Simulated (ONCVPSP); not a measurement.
**Pseudopotential generation for Te: ONCV, PBE**

Aim: build the potential from the settings below, then test how well it stands in for the atom: other configurations, scattering, ghost states and the plane-wave cutoff that it needs.

The numbers are computed with ONCVPSP 4.0.1.1 (patched build) (PBE, scalar-relativistic, spin-unpolarised reference atom).

## Step 1: Starting point

Typed settings, in words:

- element: tellurium (Te, Z = 52)
- type: optimised norm-conserving Vanderbilt (ONCV)
- frozen core: [Ar] 3d10
- valence charge: 24
- reference configuration: 4s2 4p6 4d10 5s2 5p4
- partial waves: 4s+5s: rc 1.45 bohr, ncon 4, nbas 7, qcut 6.4 1/bohr, 2 projectors; 4p+5p: rc 1.15 bohr, ncon 4, nbas 8, qcut 13 1/bohr, 2 projectors; 4d: rc 0.90 bohr, ncon 4, nbas 7, qcut 12.2 1/bohr, local; f scattering state at 0.35 Ha: rc 1.35 bohr, ncon 4, nbas 8, qcut 7.9 1/bohr, 2 projectors, debl 1.7 Ha
- local potential: the d channel
- core correction: polynomial model core, fcfact 0.15

An earlier all-electron run gives the scale for the radii.

All-electron outer shells of the reference configuration (PBE, scalar-relativistic, ld1.x):

```json
{"shell": "3p", "level (eV)": "-803.91", "outermost node (bohr)": "0.13", "outermost maximum (bohr)": "0.29"}
{"shell": "3d", "level (eV)": "-560.05", "outermost node (bohr)": "–", "outermost maximum (bohr)": "0.24"}
{"shell": "4s", "level (eV)": "-164.39", "outermost node (bohr)": "0.38", "outermost maximum (bohr)": "0.70"}
{"shell": "4p", "level (eV)": "-114.41", "outermost node (bohr)": "0.38", "outermost maximum (bohr)": "0.74"}
{"shell": "4d", "level (eV)": "-41.65", "outermost node (bohr)": "0.36", "outermost maximum (bohr)": "0.81"}
{"shell": "5s", "level (eV)": "-15.11", "outermost node (bohr)": "0.91", "outermost maximum (bohr)": "1.80"}
{"shell": "5p", "level (eV)": "-5.95", "outermost node (bohr)": "1.00", "outermost maximum (bohr)": "2.17"}
```

## Step 2: Generating the potential

Contents of Te.dat:

```
# ATOM AND REFERENCE CONFIGURATION
# atsym  z   nc   nv     iexc    psfile
  Te 52.00    6    5        4      upf
#
#   n    l    f
    1    0    2.00
    2    0    2.00
    2    1    6.00
    3    0    2.00
    3    1    6.00
    3    2   10.00
    4    0    2.00
    4    1    6.00
    4    2   10.00
    5    0    2.00
    5    1    4.00
#
# PSEUDOPOTENTIAL AND OPTIMIZATION
# lmax
    3
#
#   l,   rc,      ep,       ncon, nbas, qcut
    0    1.45    0.00    4    7    6.40
    1    1.15    0.00    4    8   13.00
    2    0.90    0.00    4    7   12.20
    3    1.35    0.35    4    8    7.90
#
# LOCAL POTENTIAL
# lloc, lpopt,  rc(5),   dvloc0
    2    5    0.90    0.00
#
# VANDERBILT-KLEINMAN-BYLANDER PROJECTORs
# l, nproj, debl
    0    2    3.30
    1    2    1.10
    2    0    3.60
    3    2    1.70
#
# MODEL CORE CHARGE
# icmod, fcfact, rcfact
    1    0.15    0.00
#
# LOG DERIVATIVE ANALYSIS
# epsh1, epsh2, depsh
   -8.00    5.00    0.04
#
# OUTPUT GRID
# rlmax, drl
    6.00    0.01
#
# TEST CONFIGURATIONS
# ncnf
    4
# nvcnf
#   n    l    f
    5
    4    0    2.00
    4    1    6.00
    4    2   10.00
    5    0    2.00
    5    1    3.00
#
    5
    4    0    2.00
    4    1    6.00
    4    2   10.00
    5    0    2.00
    5    1    2.00
#
    5
    4    0    2.00
    4    1    6.00
    4    2   10.00
    5    0    2.00
    5    1    1.00
#
    5
    4    0    2.00
    4    1    6.00
    4    2   10.00
    5    0    2.00
    5    1    0.00
#
```

Command:

```console
$ oncvpsp.x < Te.dat > Te.out
```

Output in Te.out (without the consistency checks and plot data):

```text
ONCVPSP  (Optimized Norm-Conservinng Vanderbilt PSeudopotential)
scalar-relativistic version 4.0.1.1, modified

#   n    l    f        energy (Ha)
    1    0    2.00    -1.1623554E+03
    2    0    2.00    -1.7824669E+02
    2    1    6.00    -1.6000618E+02
    3    0    2.00    -3.5471808E+01
    3    1    6.00    -2.9543182E+01
    3    2   10.00    -2.0581524E+01
    4    0    2.00    -6.0411404E+00
    4    1    6.00    -4.2044566E+00
    4    2   10.00    -1.5307180E+00
    5    0    2.00    -5.5523108E-01
    5    1    4.00    -2.1877984E-01

Reference configufation results
  iterations    25
  all-electron total energy (Ha)   -6.79448158D+03

Begin loop to  construct optimized pseudo wave functions
and semi-local pseudopoentials for all angular momenta

Calculating optimized projector #   1

 for l=   0

    Fraction of norm inside rc  0.986892
    Optimizing pswf for qcut=   6.41 a_B^-1,  ecut=  20.56 Ha
    Residual kinetic energy error=  1.67D-04 Ha

    Energy error per electron        Cutoff
         Ha          eV             Ha
         0.01000     0.27211       10.40
         0.00100     0.02721       13.03
         0.00010     0.00272       33.17
         0.00001     0.00027       61.72

Calculating optimized projector #   2

 for l=   0

    Fraction of norm inside rc  0.170694
    Optimizing pswf for qcut=   6.41 a_B^-1,  ecut=  20.56 Ha
    Residual kinetic energy error=  1.27D-03 Ha

    Energy error per electron        Cutoff
         Ha          eV             Ha
         0.01000     0.27211        9.49
         0.00100     0.02721       22.01
         0.00010     0.00272       71.78
         0.00001     0.00027       85.38

Calculating optimized projector #   1

 for l=   1

    Fraction of norm inside rc  0.874748
    Optimizing pswf for qcut=  13.00 a_B^-1,  ecut=  84.50 Ha
    Residual kinetic energy error=  2.81D-07 Ha

    Energy error per electron        Cutoff
         Ha          eV             Ha
         0.01000     0.27211       41.35
         0.00100     0.02721       55.97
         0.00010     0.00272       66.00
         0.00001     0.00027       74.03

Calculating optimized projector #   2

 for l=   1

    Fraction of norm inside rc  0.037938
    Optimizing pswf for qcut=  13.00 a_B^-1,  ecut=  84.50 Ha
    Residual kinetic energy error=  1.91D-07 Ha

    Energy error per electron        Cutoff
         Ha          eV             Ha
         0.01000     0.27211       17.72
         0.00100     0.02721       46.85
         0.00010     0.00272       61.40
         0.00001     0.00027       71.61

Calculating optimized projector #   1

 for l=   2

    Fraction of norm inside rc  0.477459
    Optimizing pswf for qcut=  12.21 a_B^-1,  ecut=  74.48 Ha
    Residual kinetic energy error=  2.21D-05 Ha

    Energy error per electron        Cutoff
         Ha          eV             Ha
         0.01000     0.27211       43.48
         0.00100     0.02721       55.71
         0.00010     0.00272       66.80
         0.00001     0.00027      105.23

   Wellstate for l =  3  n =  4
     eigenvalue =   0.3500
     asymptotic potential =   0.8500
     half-point radius =  8.1932

   Wellstate for l =  3  n =  5
     eigenvalue =   2.0500
     asymptotic potential =   2.5500
     half-point radius =  2.9186

Calculating optimized projector #   1

 for l=   3

    Fraction of norm inside rc  0.008872
    Optimizing pswf for qcut=   7.91 a_B^-1,  ecut=  31.28 Ha
    Residual kinetic energy error=  3.94D-04 Ha

    Energy error per electron        Cutoff
         Ha          eV             Ha
         0.01000     0.27211       15.46
         0.00100     0.02721       27.16
         0.00010     0.00272       72.70
         0.00001     0.00027      140.89

Calculating optimized projector #   2

 for l=   3

    Fraction of norm inside rc  0.288815
    Optimizing pswf for qcut=   7.91 a_B^-1,  ecut=  31.28 Ha
    Residual kinetic energy error=  6.67D-02 Ha

    Energy error per electron        Cutoff
         Ha          eV             Ha
         0.01000     0.27211       39.53
         0.00100     0.02721       89.62
         0.00010     0.00272      142.26
         0.00001     0.00027      197.47

Construct Vanderbilt / Kleinmman-Bylander projectors

B matrix Hermiticity error, ll=   0
   1   2    1.2625E-03

  Orthonormal projector coefficients  1.2735E+01  2.8351E+00

B matrix Hermiticity error, ll=   1
   1   2    6.6942E-04

  Orthonormal projector coefficients  1.2105E+01  1.5992E+00

B matrix Hermiticity error, ll=   3
   1   2    3.2748E-05

  Orthonormal projector coefficients -1.6750E+01 -5.1172E+00

Model core correction analysis
  based on d2Exc/dn_idn_j

d2excae - all-electron derivatives

   -3.656223D-02   -3.352960D-02   -2.625076D-02   -2.577654D-03
   -1.508444D-03
   -3.354850D-02   -3.180907D-02   -2.609973D-02   -2.464092D-03
   -1.297581D-03
   -2.637666D-02   -2.624970D-02   -2.397906D-02   -2.620131D-03
   -9.982321D-04
   -3.040735D-03   -3.200353D-03   -3.852216D-03   -1.608397D-03
   -4.245638D-04
   -1.744758D-03   -1.682488D-03   -1.688455D-03   -6.512033D-04
   -2.043496D-04

d2excps - pseudofunction derivatives with no core correction

   -5.932805D-02   -3.532999D-02   -2.627246D-02   -5.947634D-03
   -1.989898D-03
   -3.535025D-02   -3.472304D-02   -2.861371D-02   -2.599381D-03
   -1.552727D-03
   -2.639853D-02   -2.876368D-02   -2.585532D-02   -2.575844D-03
   -1.189832D-03
   -6.413635D-03   -3.335372D-03   -3.808145D-03   -2.041696D-03
   -4.512609D-04
   -2.226249D-03   -1.937466D-03   -1.880130D-03   -6.779223D-04
   -2.260958D-04

rms 2nd derivative error    4.787706E-03

Polynomial model core charge

d2excps - pseudofunction derivatives with core correction

   -3.192672D-02   -2.912625D-02   -2.327194D-02   -2.386442D-03
   -1.405204D-03
   -2.914494D-02   -3.215021D-02   -2.722342D-02   -1.863750D-03
   -1.293914D-03
   -2.339762D-02   -2.737334D-02   -2.510684D-02   -2.225327D-03
   -1.041088D-03
   -2.849245D-03   -2.599656D-03   -3.457505D-03   -1.574358D-03
   -3.841830D-04
   -1.641351D-03   -1.678608D-03   -1.731317D-03   -6.108218D-04
   -2.026846D-04

rms 2nd derivative error    1.822811E-03

Pseudoatom total energy -269.239786

Diagnostic tests using Vanderbilt-Kleinman-Bylander pseudopotentials
  1 or more projectors used as specified by nproj input data

   l    rcore       rmatch      e in        delta e   norm test  slope test

   0   1.4565997   1.5008252  -6.0411404   0.0000079   1.0003293   1.0002869
   0   1.4565997   1.5008252  -0.5552311   0.0000047   1.0000546   1.0000383

   1   1.1535036   1.1885265  -4.2044566  -0.0000039   1.0002682   1.0002929
   1   1.1535036   1.1885265  -0.2187798   0.0000234   1.0001448   1.0001171

   2   0.9026134   0.9300187  -1.5307180   0.0000070   1.0000082   1.0000309

   3   1.3557027   1.3968647   0.3500000   0.0000341   1.0001260   1.0001260
   3   1.3557027   1.3968647   2.0500000   0.0000078   1.0002997   1.0002997

 Testing for bound ghosts
   n   l    E NL Schr. Eq   E Basis Diag.   E Cutoff

   1   0       -6.041133       -6.041095     90.39
   2   0       -0.555226       -0.537897     90.39

   2   1       -4.204460       -4.204451    228.38
   3   1       -0.218756       -0.002252    228.38

 Testing for highly-localized positive-energy ghosts
       l    <radius>/rc     E Basis Diag.   E Cutoff

Test configuration 0

   n   l     f        eae           eps        diff
   1   0  2.0000-1162.35542702
   2   0  2.0000 -178.24669001
   2   1  6.0000 -160.00617970
   3   0  2.0000  -35.47180848
   3   1  6.0000  -29.54318162
   3   2 10.0000  -20.58152409
   4   0  2.0000   -6.04114043   -6.04113257    7.86D-06
   4   1  6.0000   -4.20445660   -4.20446047   -3.87D-06
   4   2 10.0000   -1.53071796   -1.53071095    7.01D-06
   5   0  2.0000   -0.55523108   -0.55522635    4.73D-06
   5   1  4.0000   -0.21877984   -0.21875645    2.34D-05

    Total energies and differences
      AE_ref= -6.79448158D+03  AE_tst= -6.79448158D+03  dif=  0.00D+00
      PS_ref= -2.69239786D+02  PS_tst= -2.69239786D+02  dif= -2.27D-13
      PSP excitation error=  2.27D-13

Test configuration 1

   n   l     f        eae           eps        diff
   1   0  2.0000-1162.69189848
   2   0  2.0000 -178.58157394
   2   1  6.0000 -160.34125294
   3   0  2.0000  -35.80595409
   3   1  6.0000  -29.87734254
   3   2 10.0000  -20.91568308
   4   0  2.0000   -6.37386034   -6.37374880    1.12D-04
   4   1  6.0000   -4.53702394   -4.53695979    6.41D-05
   4   2 10.0000   -1.86233163   -1.86229192    3.97D-05
   5   0  2.0000   -0.86152193   -0.86149485    2.71D-05
   5   1  3.0000   -0.50283714   -0.50280050    3.66D-05

    Total energies and differences
      AE_ref= -6.79448158D+03  AE_tst= -6.79412405D+03  dif=  3.58D-01
      PS_ref= -2.69239786D+02  PS_tst= -2.68882191D+02  dif=  3.58D-01
      PSP excitation error= -6.33D-05

Test configuration 2

   n   l     f        eae           eps        diff
   1   0  2.0000-1163.08063762
   2   0  2.0000 -178.96723614
   2   1  6.0000 -160.72726474
   3   0  2.0000  -36.19016583
   3   1  6.0000  -30.26158127
   3   2 10.0000  -21.29992836
   4   0  2.0000   -6.75512185   -6.75506314    5.87D-05
   4   1  6.0000   -4.91791573   -4.91775898    1.57D-04
   4   2 10.0000   -2.24124864   -2.24114082    1.08D-04
   5   0  2.0000   -1.20225398   -1.20221167    4.23D-05
   5   1  2.0000   -0.81967105   -0.81961353    5.75D-05

    Total energies and differences
      AE_ref= -6.79448158D+03  AE_tst= -6.79346532D+03  dif=  1.02D+00
      PS_ref= -2.69239786D+02  PS_tst= -2.68223332D+02  dif=  1.02D+00
      PSP excitation error= -1.90D-04

Test configuration 3

   n   l     f        eae           eps        diff
   1   0  2.0000-1163.51337061
   2   0  2.0000 -179.39520717
   2   1  6.0000 -161.15576470
   3   0  2.0000  -36.61586663
   3   1  6.0000  -30.68732196
   3   2 10.0000  -21.72568818
   4   0  2.0000   -7.17609758   -7.17629468   -1.97D-04
   4   1  6.0000   -5.33824560   -5.33796591    2.80D-04
   4   2 10.0000   -2.65840698   -2.65818262    2.24D-04
   5   0  2.0000   -1.56894548   -1.56890083    4.47D-05
   5   1  1.0000   -1.16154976   -1.16145867    9.11D-05

    Total energies and differences
      AE_ref= -6.79448158D+03  AE_tst= -6.79247682D+03  dif=  2.00D+00
      PS_ref= -2.69239786D+02  PS_tst= -2.67234650D+02  dif=  2.01D+00
      PSP excitation error= -3.78D-04

Test configuration 4

   n   l     f        eae           eps        diff
   1   0  2.0000-1163.98523178
   2   0  2.0000 -179.86045214
   2   1  6.0000 -161.62173375
   3   0  2.0000  -37.07794824
   3   1  6.0000  -31.14945733
   3   2 10.0000  -22.18785613
   4   0  2.0000   -7.63149325   -7.63217604   -6.83D-04
   4   1  6.0000   -5.79264661   -5.79220657    4.40D-04
   4   2 10.0000   -3.10824576   -3.10784405    4.02D-04
   5   0  2.0000   -1.95649499   -1.95646965    2.53D-05

    Total energies and differences
      AE_ref= -6.79448158D+03  AE_tst= -6.79113606D+03  dif=  3.35D+00
      PS_ref= -2.69239786D+02  PS_tst= -2.65893648D+02  dif=  3.35D+00
      PSP excitation error= -6.19D-04
```

It took 6.5 s on 1 thread of Neoverse-N1, shared host.

Partial waves on a coarse radial grid (AE all-electron, PS pseudo):

```tsv
r (bohr)	4p AE	4p PS	4s AE	4s PS
0.072	0.4463	0.0232	0.4895	0.2158
0.145	-0.2324	0.0939	-0.0829	0.4265
0.217	-0.6898	0.2091	-0.7142	0.6185
0.290	-0.5801	0.3671	-0.6455	0.7901
0.362	-0.1524	0.5522	-0.1561	0.9309
0.435	0.3469	0.7517	0.4210	1.0402
0.507	0.7627	0.9379	0.8836	1.1131
0.580	1.0555	1.0932	1.1850	1.1514
0.652	1.2167	1.1961	1.3249	1.1558
0.725	1.2740	1.2414	1.3438	1.1301
0.798	1.2535	1.2292	1.2794	1.0785
0.870	1.1833	1.1705	1.1682	1.0072
0.942	1.0845	1.0796	1.0347	0.9210
1.015	0.9707	0.9695	0.8940	0.8234
1.088	0.8541	0.8538	0.7589	0.7209
1.160	0.7431	0.7429	0.6369	0.6197
1.232	0.6399	0.6397	0.5289	0.5228
1.305	0.5452	0.5451	0.4342	0.4328
1.378	0.4614	0.4613	0.3538	0.3536
1.450	0.3892	0.3891	0.2875	0.2874
1.522	0.3268	0.3268	0.2325	0.2324
1.595	0.2727	0.2727	0.1866	0.1866
1.668	0.2269	0.2268	0.1494	0.1493
1.740	0.1886	0.1886	0.1195	0.1195
1.812	0.1565	0.1565	0.0954	0.0954
1.885	0.1293	0.1292	0.0757	0.0757
```

Densities times 4π (e/bohr³); a dash where the program caps the true core:

```tsv
r (bohr)	pseudo valence	true core	model core
0.072	21.25	–	334
0.217	27.06	–	291.6
0.362	41.82	333.8	167
0.507	54.64	53.13	48.15
0.652	52.16	6.582	6.582
0.798	37.63	0.7557	0.7557
0.942	22.57	0.08854	0.08854
1.088	12.27	0.01027	0.01027
1.232	6.724	0.001262	0.001262
1.378	3.888	0.0001534	0.0001534
1.522	2.484	1.97e-05	1.97e-05
1.668	1.726	2.522e-06	2.522e-06
1.812	1.287	3.504e-07	3.504e-07
```

## Step 3: Transferability, from the output's test configurations

Energies count from the reference configuration 4s2 4p6 4d10 5s2 5p4; the error is all-electron less pseudo.

| valence configuration | charge | ΔE all-electron (eV) | error AE − PS (meV) |
| --- | --- | --- | --- |
| 4s2 4p6 4d10 5s2 5p3 | +1 | 9.729 | -1.7 |
| 4s2 4p6 4d10 5s2 5p2 | +2 | 27.654 | -5.2 |
| 4s2 4p6 4d10 5s2 5p1 | +3 | 54.552 | -10 |
| 4s2 4p6 4d10 5s2 5p0 | +4 | 91.036 | -17 |

## Step 4: Scattering by logarithmic derivatives

Taken from the files of the generation run. The phase is arctan(r·R′/R) of the radial function R, unwrapped, with energies in Ha. A pole is an energy at which the radial function vanishes at the test radius. The pseudo phase is shifted by a multiple of π to meet the all-electron one at the reference energy. Levels narrower than the energy grid can be missing from the poles. The last column is the largest difference on the grid between −0.5 and +0.5 Ha.

| channel | radius (bohr) | reference (Ha) | poles AE | poles PS | window around the reference with phases within 0.05 rad (Ha) | largest difference near zero (rad) |
| --- | --- | --- | --- | --- | --- | --- |
| s | 1.47 | -0.56 | -5.83 | -5.83 | the whole range | 0.001 |
| p | 1.17 | -0.22 | -2.53 | -2.53 | the whole range | 0.000 |
| d | 0.91 | -1.53 | none | none | the whole range | 0.001 |
| f | 1.37 | 0.35 | 2.93 | 2.93 | the whole range | 0.000 |

Phases (rad) along the scan:

```tsv
E (Ha)	s AE	s PS	p AE	p PS
-7.96	1.275	1.275	1.061	1.060
-7.24	1.196	1.196	0.922	0.922
-6.52	0.710	0.709	0.640	0.640
-5.80	-1.584	-1.584	-0.003	-0.003
-5.08	-1.755	-1.755	-0.818	-0.818
-4.36	-1.830	-1.831	-1.229	-1.229
-3.64	-1.899	-1.899	-1.419	-1.419
-2.92	-1.984	-1.984	-1.528	-1.528
-2.20	-2.111	-2.112	-1.602	-1.602
-1.48	-2.339	-2.339	-1.661	-1.661
-0.76	-2.800	-2.800	-1.712	-1.712
-0.04	-3.529	-3.529	-1.764	-1.764
0.68	-4.056	-4.058	-1.820	-1.820
1.40	-4.314	-4.318	-1.886	-1.886
2.12	-4.453	-4.457	-1.974	-1.974
2.84	-4.538	-4.545	-2.099	-2.099
3.56	-4.596	-4.606	-2.298	-2.299
4.28	-4.640	-4.655	-2.636	-2.641
5.00	-4.676	-4.700	-3.161	-3.169
```

## Step 5: Plane-wave cutoff and ghosts

Read off the output, the cutoffs (Ha) at which the residual kinetic energy of the hardest occupied pseudo-wave falls to 1 and 0.1 mHa per electron: 56 Ha and 72 Ha.

The program's own ghost test: no bound ghost flagged; no localised positive-energy state flagged.

Cutoff (Ha) at which the first wave of each channel reaches a given error (Ha per electron):

```tsv
error	s	p	d	f
1.0e-02	10.4	41.4	43.5	15.5
3.2e-03	11.7	49.4	49.7	22.1
1.0e-03	13.0	56.0	55.7	27.2
3.2e-04	14.7	61.5	61.3	32.6
1.0e-04	33.2	66.0	66.8	72.7
3.2e-05	55.4	70.3	71.9	127.4
1.0e-05	61.7	74.0	105.2	140.9
```

## Step 6: What came out

| quantity | value |
| --- | --- |
| cutoffs for 1 and 0.1 mHa per electron, occupied waves | 56 Ha and 72 Ha |
| bound ghosts | none found |
| GHOST(+) flags | none at low energy |
| largest test error (AE − PS) | -17 meV, for 4s2 4p6 4d10 5s2 5p0 |
| largest phase difference near zero energy, channels read | 0.001 rad |
| rms error of d²Exc/dn², without and with the model core | 4.79 and 1.82 mHa |

In words: The worst unpolarised test, 4s2 4p6 4d10 5s2 5p0, is off by 17 meV on 91.0 eV; by total energies transferability rates as good. By its cutoff, 56 Ha for the looser tolerance, it is hard. The program's ghost test flags no bound state. Near zero energy the phases of the channels with partial waves agree within 0.001 rad. All of this concerns the isolated atom, not yet a solid.
